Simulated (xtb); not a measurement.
# CH8AsGeN (SMILES [NH2][GeH2][CH2][AsH2]): GFN2-xTB (hess scc accuracy 0.005)

Aim: vibrational wavenumbers of CH8AsGeN. 

Program for the calculation: xtb 6.7.1.

8 further runs of the same task are left out: 8 set aside as unsound or not needed.

## 1. Starting point

The species is CH8AsGeN (12 atoms), meant as a singlet with charge 0. SMILES: `[NH2][GeH2][CH2][AsH2]`. Geometry: optimised at GFN2-xTB. This is one conformer, not always the lowest.

Bond lengths: N1–Ge2 1.815 Å, Ge2–C3 1.984 Å, C3–As4 1.979 Å, N1–H5 1.010 Å, N1–H6 1.010 Å, Ge2–H7 1.502 Å, Ge2–H8 1.502 Å, C3–H9 1.095 Å, C3–H10 1.095 Å, As4–H11 1.504 Å, As4–H12 1.504 Å. Some angles: N1–Ge2–C3 116.0°, Ge2–C3–As4 114.7°, N1–Ge2–H7 105.0°, N1–Ge2–H8 105.0°, C3–Ge2–H7 110.5°, C3–Ge2–H8 110.5°, Ge2–N1–H5 116.7°, Ge2–N1–H6 116.7°, Ge2–C3–H9 110.0°, Ge2–C3–H10 110.1°.

## 2. Vibrational wavenumbers at GFN2-xTB (hess scc accuracy 0.005)

xcontrol

```
$chrg 0
$spin 0
$hess
   sccacc=0.005
$end
```

mol.xyz

```xyz
12

N     -1.63917600     1.65119200     0.40262500
Ge    -0.83674200     0.04519800     0.13664600
C      1.12205100     0.09135500    -0.17768800
As     1.95765100    -1.68165400    -0.45187300
H     -1.63415700     2.29627800    -0.37478800
H     -1.37120700     2.16120600     1.23249300
H     -1.54559600    -0.55380300    -1.04435400
H     -1.15380900    -0.75686300     1.36636300
H      1.34685000     0.70605100    -1.05507600
H      1.62667500     0.57148700     0.66672800
H      0.89375000    -2.18501500    -1.38805400
H      1.23370900    -2.34544300     0.68698700
```

Launch:

```
xtb mol.xyz --input xcontrol --gfn 2 --hess > xtb.out 2> xtb.err
```

The log of the run:

```text
* xtb version 6.7.1
[...]
          :  # basis functions                  36          :
[...]
          :  # electrons                        26          :
[...]
          :  Hamiltonian                  GFN2-xTB          :
[...]
          :  net charge                          0          :
          :  unpaired electrons                  0          :
[...]
   *** convergence criteria satisfied after 13 iterations ***
[...]
         ::                     SUMMARY                     ::
         :::::::::::::::::::::::::::::::::::::::::::::::::::::
         :: total energy             -13.407375679744 Eh    ::
         :: gradient norm              0.000046152249 Eh/a0 ::
         :: HOMO-LUMO gap              5.819776735632 eV    ::
         ::.................................................::
         :: SCC energy               -13.519282371010 Eh    ::
         :: -> isotropic ES            0.010062684677 Eh    ::
         :: -> anisotropic ES          0.001335725086 Eh    ::
         :: -> anisotropic XC          0.005256839787 Eh    ::
         :: -> dispersion             -0.007575193155 Eh    ::
         :: repulsion energy           0.111906691267 Eh    ::
         :: add. restraining           0.000000000000 Eh    ::
         :: total charge               0.000000000000 e     ::
         :::::::::::::::::::::::::::::::::::::::::::::::::::::
[...]
        13        2.0000           -0.3779667             -10.2850 (HOMO)
        14                         -0.1640946              -4.4652 (LUMO)
[...]
     #   Z          covCN         q      C6AA      α(0)
     1   7 N        2.553    -0.380    29.842     8.113
     2  32 Ge       3.696     0.174   168.308    23.295
     3   6 C        3.650    -0.140    23.559     6.972
     4  33 As       2.964     0.108   211.113    26.626
     5   1 H        0.861     0.159     1.341     1.814
     6   1 H        0.861     0.159     1.341     1.814
     7   1 H        0.937    -0.030     3.635     2.981
     8   1 H        0.937    -0.030     3.635     2.981
     9   1 H        0.925     0.029     2.603     2.523
    10   1 H        0.925     0.029     2.603     2.523
    11   1 H        0.971    -0.039     3.815     3.052
    12   1 H        0.971    -0.039     3.815     3.052
[...]
molecular dipole:
                 x           y           z       tot (Debye)
 q only:        0.260       0.278      -0.019
   full:        0.250       0.808       0.025       2.151
molecular quadrupole (traceless):
[...]
 projected vibrational frequencies (cm⁻¹)
eigval :       -0.00    -0.00    -0.00     0.00     0.00     0.00
eigval :       35.48    95.29   126.26   157.25   180.47   394.74
eigval :      490.40   538.72   551.63   622.85   638.02   643.83
eigval :      717.68   762.77   802.81   810.45   816.72  1009.43
eigval :     1025.48  1118.87  1430.15  1501.90  1901.64  1911.86
eigval :     1957.60  2014.99  2902.29  2919.44  3422.76  3447.21
 reduced masses (amu)
   1: 60.07   2: 49.44   3: 54.30   4: 64.18   5: 62.14   6: 21.86   7: 19.28   8: 43.44
[...]
         ::                  THERMODYNAMIC                  ::
         :::::::::::::::::::::::::::::::::::::::::::::::::::::
         :: total free energy         -13.361531455081 Eh   ::
         ::.................................................::
         :: total energy              -13.407375679791 Eh   ::
         :: zero point energy           0.079619627125 Eh   ::
         :: G(RRHO) w/o ZPVE           -0.033775402414 Eh   ::
         :: G(RRHO) contrib.            0.045844224710 Eh   ::
         :::::::::::::::::::::::::::::::::::::::::::::::::::::
[...]
          | TOTAL ENERGY              -13.407375679791 Eh   |
          | TOTAL ENTHALPY            -13.318575657023 Eh   |
          | TOTAL FREE ENERGY         -13.361531455081 Eh   |
          | GRADIENT NORM               0.000046236719 Eh/α |
[...]
```

Standard error:

```text
normal termination of xtb
```

It also wrote vibspectrum:

```text
$vibrational spectrum
#  mode     symmetry     wave number   IR intensity    selection rules
#                         cm**(-1)      (km*mol⁻¹)        IR
     1                      -0.00         0.00000          -
     2                      -0.00         0.00000          -
     3                      -0.00         0.00000          -
     4                       0.00         0.00000          -
     5                       0.00         0.00000          -
     6                       0.00         0.00000          -
     7        a             35.48         0.13008         YES
     8        a             95.29         2.55804         YES
     9        a            126.26         7.91480         YES
    10        a            157.25         2.18119         YES
    11        a            180.47        30.26119         YES
    12        a            394.74        25.63837         YES
    13        a            490.40        51.96466         YES
    14        a            538.72       239.68079         YES
    15        a            551.63        14.04389         YES
    16        a            622.85        68.20136         YES
    17        a            638.02         7.04920         YES
    18        a            643.83       165.38842         YES
    19        a            717.68       322.74091         YES
    20        a            762.77        15.03548         YES
    21        a            802.81       188.98028         YES
    22        a            810.45         1.26639         YES
    23        a            816.72       125.56729         YES
    24        a           1009.43       148.76113         YES
    25        a           1025.48         0.31427         YES
    26        a           1118.87        46.05759         YES
    27        a           1430.15         0.33184         YES
    28        a           1501.90        31.90947         YES
    29        a           1901.64       728.84977         YES
    30        a           1911.86       369.98008         YES
    31        a           1957.60       401.58362         YES
    32        a           2014.99       644.79192         YES
    33        a           2902.29        59.13664         YES
    34        a           2919.44        41.04053         YES
    35        a           3422.76         1.37490         YES
    36        a           3447.21         2.98811         YES
$end
```

Wall time 0.46 s (1 thread of Intel Xeon at 2.70GHz, shared host).

## 3. Outcome

At GFN2-xTB (hess scc accuracy 0.005):

```
                      quantity          value
                  total energy   -13.40738 Eh
                 dipole moment         2.15 D
                   HOMO energy      -10.29 eV
                   LUMO energy       -4.47 eV
                 HOMO–LUMO gap        5.82 eV
             dispersion energy  -19.89 kJ/mol
mean polarisability (D4 model)     85.7 bohr³
    lowest harmonic wavenumber        35 cm⁻¹
   highest harmonic wavenumber      3447 cm⁻¹
             zero-point energy   209.0 kJ/mol
```

All 30 modes are real, so the shape is a minimum at this level.
